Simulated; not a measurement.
# CoH: one candidate structure, part 3 of 3

Aim: relax CoH from this start, tungsten carbide type (P-6m2, No. 187), and see where it ends.

DFT PBE, scalar-relativistic, plane waves, PAW.

### 4 The relaxation

Input file input.yaml:

```yaml
crystal:
  lattice:
    - [2.5028089114, 0.0, 0.0]
    - [-1.2514044557, 2.167496098, 0.0]
    - [0.0, 0.0, 2.4794819852]
  atoms:
    - { symbol: Co, position: [0.0, 0.0, 0.0], spin: 1.21 }
    - { symbol: H, position: [0.6666666667, 0.3333333333, 0.5] }
basis:
  ecutwfc: 420
kpoints:
  mp_grid: { grid: [24, 24, 22] }
hamiltonian:
  xc: pbe
scf:
  occupations: { method: gaussian, width: 0.1 }
output:
  forces: true
  stress: true
  eigenvalues: true
  populations: true
magnetization:
  spin_polarized: true
relax:
  adjacent_minimum: "off"
  f_tol: 0.01
  max_steps: 80
  cell: { stress_tol: 0.05 }
```

Command:

```
dft run input.yaml --threads 1 --pin off --max-ram 2560MiB --backend cpu --events-out ev --progress --plain --runs-dir out
```

The program printed, shortened:

```text
Warning: RAYON_NUM_THREADS=1 ignored (pool sized by the plan → 1); use --threads N
[...]
Pseudopotentials: kind: paw
Pseudopotential: Co, paw, valence charge 17, recommended cutoff 420 eV (normal), Co.paw
Pseudopotential: H, paw, valence charge 1, recommended cutoff 420 eV (normal), H.paw
Functional definition: PBE
[...]
Crystal: 2 atoms, lattice volume = 13.451 Å³
[...]
  cell:  # Å, volume = 13.4971 Å³
    - [2.5046326582138523, 0.0, 0.0]
    - [-1.2523163291069261, 2.169075509161343, 0.0]
    - [0.0, 0.0, 2.4844096941147704]
  atoms:
    - { symbol: Co, position: [-3.700743415524894e-17, 0.0, 0.0] }
    - { symbol: H, position: [0.6666666666666666, 0.3333333333333333, 0.49999999999999994] }
--- Löwdin populations: 2 sites ---
  site symbol       q [e]    m [muB]
     0     Co     16.6316     1.2145
     1      H      1.2061    -0.0044
  spilling = 0.009016 (of n_electrons = 18.000000)
```

Wall time 78 s (1 thread of Intel Xeon 6975P-C (Granite Rapids), shared host); peak memory 0.67 GiB.

Relaxation path:

```
step  energy from step 1 (eV/cell)  largest force component (eV/Å)  pressure (GPa)  volume (Å³)
   1                        0.0000                          0.0000            0.58        13.45
   2                        0.0000                          0.0000            0.26        13.48
   3                        0.0000                          0.0000            0.00        13.50
   4                       -0.0001                          0.0000            0.00        13.50
```

Step 1 is the start. Step 4 repeats the geometry before it on a plane-wave basis chosen anew for that cell, so its energy need not be comparable with the rows above.

|  | before | after | change |
| --- | --- | --- | --- |
| a (Å) | 2.503 | 2.505 | +0.1 % |
| b (Å) | 2.503 | 2.505 | +0.1 % |
| c (Å) | 2.479 | 2.484 | +0.2 % |
| volume (Å³/atom) | 6.73 | 6.75 | +0.3 % |
| shortest distance (Å) | 1.904 | 1.906 | +0.1 % |
| space group (0.01 Å) | P-6m2 | P-6m2 | same |

The run keeps the 12 symmetry operations of the start, so it could not have lowered the symmetry.

Site by site:

| atom | moment in the atom's sphere (μB) | Löwdin electrons |
| --- | --- | --- |
| Co1 | 1.15 | 16.63 |
| H2 | -0.01 | 1.21 |

The Löwdin counts miss 0.16 of the 18 electrons, which the atomic orbitals do not span, so they are no charges.

### 5 Variant: mixing.algorithm anderson, mixing.beta 0.05, mixing.ndim 2

Edit input.yaml of step 4 so:

```diff
@@ -16,7 +16,7 @@
   occupations: { method: gaussian, width: 0.1 }
+  mixing: { algorithm: anderson, beta: 0.05, ndim: 2 }
 output:
   forces: true
+  eigenvalues: true
   stress: true
-  eigenvalues: true
-  populations: true
 magnetization:
```

Command:

```
dft run input.yaml --threads 1 --pin off --max-ram 2560MiB --backend cpu --events-out ev --progress --plain --runs-dir out
```

The program printed:

```text
Warning: RAYON_NUM_THREADS=1 ignored (pool sized by the plan → 1); use --threads N
Engine: dft, x86_64-unknown-linux-gnu
Pseudopotentials: kind: paw
Pseudopotential: Co, paw, valence charge 17, recommended cutoff 420 eV (normal), Co.paw
Pseudopotential: H, paw, valence charge 1, recommended cutoff 420 eV (normal), H.paw
Functional definition: PBE
  parameter kappa = 0.804
  parameter beta = 0.06672455060314922
  exchange = pbe_x(kappa = kappa, mu = beta*pi^2/3)
  correlation = pbe_c(beta = beta)
Crystal: 2 atoms, lattice volume = 13.451 Å³
Basis set: ecut = 420 eV, 255 PW (Γ), exchange–correlation on 36×36×36 points (8 copies of the dense FFT grid, shifted against one another)
Bands: 14, of which v1, the nominal top of the filled ones, is band 9 counted from 1 (8 counted from 0)
Symmetry: 12 space group operations
Space group: P-6m2 (ITA 187), of the structure as read, at distance tolerance 2.4e-5 Å
Magnetic group: BNS 187.209 (UNI 1439), of the structure as read, at distance tolerance 2.4e-5 Å
k-points: 732 of 12672 (time reversal used)
Non-local potential: Co, projectors of the file, l = 0: 3, l = 1: 2, l = 2: 3, l = 3: 1
Non-local potential: H, projectors of the file, l = 0: 2, l = 1: 1
PAW form: soft (Blöchl's): semilocal exchange-correlation on the pseudo side does not see the compensation charge
PAW one-centre angular grid: Co, 590 points (default); XC on 64 Gauss nodes
PAW one-centre angular grid: H, 110 points (default); XC on 64 Gauss nodes
Initial density: superposition of atomic densities (chi_scale 0.1, normalization cell)
Starting moments: Σ|m| = 1.21 μB on 1 of 2 sites
Initial wavefunctions: pseudopotential atomic-orbital guess
Functional: x = pbe(κ = 0.804, μ = 0.2195149727645171), c = pbe(β = 0.06672455060314922)
SCF iter   1: F=—  HF=-5140.666454 eV  |F-HF|=—  |Δ(HF+E_count)|=         —  Δρ=7.64e-2 (↑4.51e-2 ↓7.64e-2)  dr2=1.18e0  dr2_m=4.61e-2  M=1.170 μB ∫|m|=1.212 μB  β_m=0.20  ethr=3.10e-3  ⟨swp⟩=4.6  Hψ=95013  notcnv=0
Mixer restart at iter 1: flushing history
preconditioner: auto → none  [metal: Δε(μ)=0.001 eV  Ē_g=12.475 eV  σ=0.100 eV  W_gap=0.00  n_scr=2 (ndim 2)  ℏωp=32.0 eV  f_vac=0.000  D(μ)=2.11/eV (n_scr^D=28)  sad-step TF]
SCF iter   2: F=—  HF=-5140.572314 eV  |F-HF|=—  |Δ(HF+E_count)|=   9.41e-2  Δρ=6.54e-2 (↑3.73e-2 ↓6.54e-2)  dr2=8.61e-1  dr2_m=3.54e-2  M=1.174 μB ∫|m|=1.222 μB  β_m=0.20  ethr=3.10e-3  ⟨swp⟩=1.5  Hψ=33027  notcnv=0  κ⁻¹=1.0e0(r=1)
SCF iter   3: F=—  HF=-5140.454830 eV  |F-HF|=—  |Δ(HF+E_count)|=   1.17e-1  Δρ=1.41e-2 (↑1.41e-2 ↓1.06e-2)  dr2=4.18e-2  dr2_m=3.21e-3  M=1.194 μB ∫|m|=1.271 μB  β_m=0.20  ethr=3.10e-3  ⟨swp⟩=2.5  Hψ=32764  notcnv=0  defer=815  κ⁻¹=1.0e0(r=1)
SCF iter   4: F=—  HF=-5140.537303 eV  |F-HF|=—  |Δ(HF+E_count)|=         —  Δρ=3.18e-2 (↑3.18e-2 ↓2.13e-2)  dr2=3.99e-2  dr2_m=7.39e-2  M=1.333 μB ∫|m|=1.416 μB  β_m=0.20  ethr=2.32e-4  ⟨swp⟩=1.2  Hψ=31082  notcnv=0  defer=787
Mixer restart at iter 4: flushing history
SCF iter   5: F=—  HF=-5140.596952 eV  |F-HF|=—  |Δ(HF+E_count)|=   5.96e-2  Δρ=2.75e-2 (↑2.75e-2 ↓1.64e-2)  dr2=3.62e-2  dr2_m=4.82e-2  M=1.334 μB ∫|m|=1.417 μB  β_m=0.20  ethr=2.22e-4  ⟨swp⟩=1.2  Hψ=20786  notcnv=0  defer=787  κ⁻¹=1.0e0(r=1)
SCF iter   6: F=—  HF=-5140.867278 eV  |F-HF|=—  |Δ(HF+E_count)|=   2.70e-1  Δρ=1.03e-2 (↑9.01e-3 ↓1.03e-2)  dr2=2.69e-2  dr2_m=1.52e-4  M=1.327 μB ∫|m|=1.412 μB  β_m=0.20  ethr=2.01e-4  ⟨swp⟩=2.0  Hψ=31901  notcnv=0  defer=815  κ⁻¹=1.0e0(r=1)
SCF iter   7: F=—  HF=-5140.905230 eV  |F-HF|=—  |Δ(HF+E_count)|=   3.80e-2  Δρ=9.92e-3 (↑8.48e-3 ↓9.92e-3)  dr2=2.48e-2  dr2_m=1.71e-4  M=1.322 μB ∫|m|=1.407 μB  β_m=0.20  ethr=1.50e-4  ⟨swp⟩=1.0  Hψ=20777  notcnv=0  defer=814  κ⁻¹=1.0e0(r=1)
SCF iter   8: F=—  HF=-5141.381508 eV  |F-HF|=—  |Δ(HF+E_count)|=   4.76e-1  Δρ=5.09e-3 (↑3.77e-3 ↓5.09e-3)  dr2=6.10e-3  dr2_m=1.01e-3  M=1.236 μB ∫|m|=1.317 μB  β_m=0.20  ethr=1.38e-4  ⟨swp⟩=2.0  Hψ=39473  notcnv=0  defer=814  κ⁻¹=1.0e0(r=1)
[... 41 lines left out ...]
SCF iter  50: F=—  HF=-5141.473378 eV  |F-HF|=—  |Δ(HF+E_count)|=   9.35e-8  Δρ=8.97e-6 (↑4.35e-6 ↓8.97e-6)  dr2=1.90e-8  dr2_m=1.12e-9  M=1.182 μB ∫|m|=1.257 μB  β_m=0.20  ethr=1.13e-10  ⟨swp⟩=1.0  Hψ=20508  notcnv=0  defer=806  κ⁻¹=1.0e0(r=1)
SCF iter  51: F=-5141.473378 eV  HF=-5141.473378 eV  |F-HF|=2.03e-8  |Δ(HF+E_count)|=   1.26e-7  Δρ=1.17e-5 (↑9.16e-6 ↓1.17e-5)  dr2=3.29e-8  dr2_m=2.89e-9  M=1.182 μB ∫|m|=1.257 μB  ethr=1.06e-10  ⟨swp⟩=3.6  Hψ=70676  notcnv=0
SCF 1 converged in 51 iterations: F = -5141.473378 eV  dr2 = 3.29e-8
relax step   1: F+E_penalty+E_count = -5141.47337835 eV  Δ(F+E_penalty+E_count) = +0.000e0 eV  max|allowed force component| = 4.590e-18 eV/Å  Δτ_max = 0.0000 Å  P = +0.579 GPa  Ω = 13.451 Å³  (51 SCF iters, dr2 threshold 1.00e-7 eV, accepted)
[... 25 lines left out ...]
relax step   2: F+E_penalty+E_count = -5141.47340827 eV  Δ(F+E_penalty+E_count) = -2.992e-5 eV  max|allowed force component| = 1.923e-17 eV/Å  Δτ_max = 0.0000 Å  P = +0.265 GPa  Ω = 13.476 Å³  energy of the carried Pulay correction = -4.382e-5 eV  (18 SCF iters, dr2 threshold 2.00e-7 eV, accepted)
[... 48 lines left out ...]
relax step   4: F+E_penalty+E_count = -5141.47347593 eV  Δ(F+E_penalty+E_count) = -8.413e-5 eV  max|allowed force component| = 2.801e-17 eV/Å  Δτ_max = 0.0000 Å  P = -0.005 GPa  Ω = 13.497 Å³  stress off target by 1.07e-2 GPa  SCF on the basis re-selected at this cell (its energy is not comparable with the rows above)  (25 SCF iters)
[... 1 line left out ...]
SCF converged after 25 iterations
Stability not checked: this state was not tested for a lower state beside it, because the mixer in use, unlike msr1, does not test its closes by its own steps (another_mixer; see scf.mixing.algorithm and scf.lower_state_search)
Magnetization: 1.1925 μB (9.5963 up, 8.4037 down)
Absolute magnetization: 1.2686 μB (∫|ρ↑−ρ↓|, with the PAW one-centre terms)
Spin contamination: 0.0101 ħ² per cell (⟨S²⟩ above its minimum at these occupations)
Per-site moments (μB) at R_I (Å): [(1.1526412608053205, 0.7863696658122644), (-0.014875181256908713, 0.7863696658122644)]
Free energy (F): -5141.473476 eV
Harris-Foulkes:  -5141.473476 eV  (|F-HF|=2.09e-9)
Internal energy: -5141.463810 eV  (E = F + TS)
E sigma→0 (E₀):  -5141.468643 eV
Entropy (-TS):   -0.009666 eV (-4.833 meV/atom)
Fermi energy:    16.075093 eV
--- Per-component energies (eV) ---
  E_band       = -278.863779
  E_kinetic    = 467.618300
  E_local      = -3112.960409  (includes V_loc(G=0)·N_el)
  E_nonlocal   = 460.188769
  E_hartree    = 1308.463929
  E_xc         = -167.717052
  E_vxc        = -216.531838  (∫ρ·V_xc dr)
  E_paw        = -1518.441080  (= ΣΔE_a)
  E_vpaw       = -494.105626  (= ΣTr[D̂ρ^β])
  E_aug_tail   = -0.000867  (compensation charges beyond the density's cutoff)
  E_ewald      = -2578.615400
  E_smearing   = -0.009666  (= −TS)
  E_closure    = 0.000000  (closes the sum)
  Σ components = -5141.473476   (vs F -5141.473476, Δ=0.00e0)
--- Forces (eV/Å), atoms counted from 1 ---
  atom   1  Co     0.00000000    -0.00000000     0.00000000
  atom   2  H     -0.00000000     0.00000000     0.00000000
  max |Σ_I F_I| component: 5.50e-17 eV/Å
--- Stress (GPa, compression-positive) ---
       -0.010688       0.000000       0.000000
        0.000000      -0.010688       0.000000
        0.000000       0.000000       0.006086
  P = ⅓ Tr σ = -0.0051 GPa (-0.051 kbar)
--- Band table (eV; the first three rows and the last of 1464) ---
  k-point 0 ↑: bands = ["-79.5190", "-42.7166", "-42.7166", "-42.6460", "4.2831", "12.2536", "13.7042", "13.7042", "15.3673", "15.3673", "28.2206", "29.8516", "35.9766", "38.0200"]
  k-point 1 ↑: bands = ["-79.5187", "-42.7163", "-42.7163", "-42.6498", "4.3343", "12.2661", "13.7093", "13.7093", "15.3491", "15.3491", "27.5037", "30.2719", "36.3988", "38.0897"]
  k-point 2 ↑: bands = ["-79.5175", "-42.7155", "-42.7155", "-42.6608", "4.4872", "12.3008", "13.7242", "13.7242", "15.2962", "15.2962", "26.1876", "30.8188", "37.5456", "38.2927"]
  k-point 731 ↓: bands = ["-78.0119", "-41.4416", "-41.4389", "-41.4041", "10.4450", "13.3501", "14.5629", "14.9345", "17.1169", "20.6292", "22.7652", "24.7960", "25.6283", "27.5809"]
--- Relaxed structure (3 steps of the walk, 3 accepted, 1 SCFs on fresh bases) ---
  F+E_penalty+E_count = -5141.47347593 eV   max|allowed force component| = 2.801e-17 eV/Å   (the final SCF, on the basis selected at the relaxed cell)
  cell:  # Å, volume = 13.4974 Å³
    - [2.5046448014115565, 0.0, 0.0]
    - [-1.2523224007057783, 2.169086025479038, 0.0]
    - [0.0, 0.0, 2.4844244001693228]
  atoms:
    - { symbol: Co, position: [-3.7007434155248937e-17, -1.2587800074976835e-34, 0.0] }
    - { symbol: H, position: [0.6666666666666666, 0.3333333333333333, 0.5] }
```

Wall time 2.6 min (1 thread of Intel Xeon 6975P-C (Granite Rapids), shared host); peak memory 0.66 GiB.

| run | ending | energy change | pressure (GPa) | gap (eV) | abs. moment (μB) | force (eV/Å) | cycles | time |
| --- | --- | --- | --- | --- | --- | --- | --- | --- |
| step 4 | converged | 0 | 0.0 | 0.00 | 1.27 | 0.00 | - | 78 s |
| variant | converged | 0.0 meV/atom | 0.0 | 0.00 | 1.27 | 0.00 | - | 2.6 min |

The changed mixing doesn't alter the result here (within 0.5 meV/atom). Cost: 2.6 min against 78 s.

### 6 Results

What follows sums up all 3 parts. Changes of volume or cell count from the first structure of part 1.

Formation energies count from the elements, computed with the same settings in runs not shown here.

| quantity | value |
| --- | --- |
| cell | a = 2.505 Å, b = 2.505 Å, c = 2.484 Å, α = 90.00°, β = 90.00°, γ = 120.00° |
| space group | P-6m2 (No. 187) |
| volume | 6.75 Å³/atom |
| gap on the mesh | none (metal) |
| formation energy from the elements | +0.278 eV/atom |
| largest moment | 1.15 μB |

In words: The space group stayed P-6m2, and from the first guess the volume went from 5.96 to 6.75 Å³/atom. The formation energy of +0.28 eV/atom is positive, so the elements lie lower than this structure; another structure of the compound can lie lower.
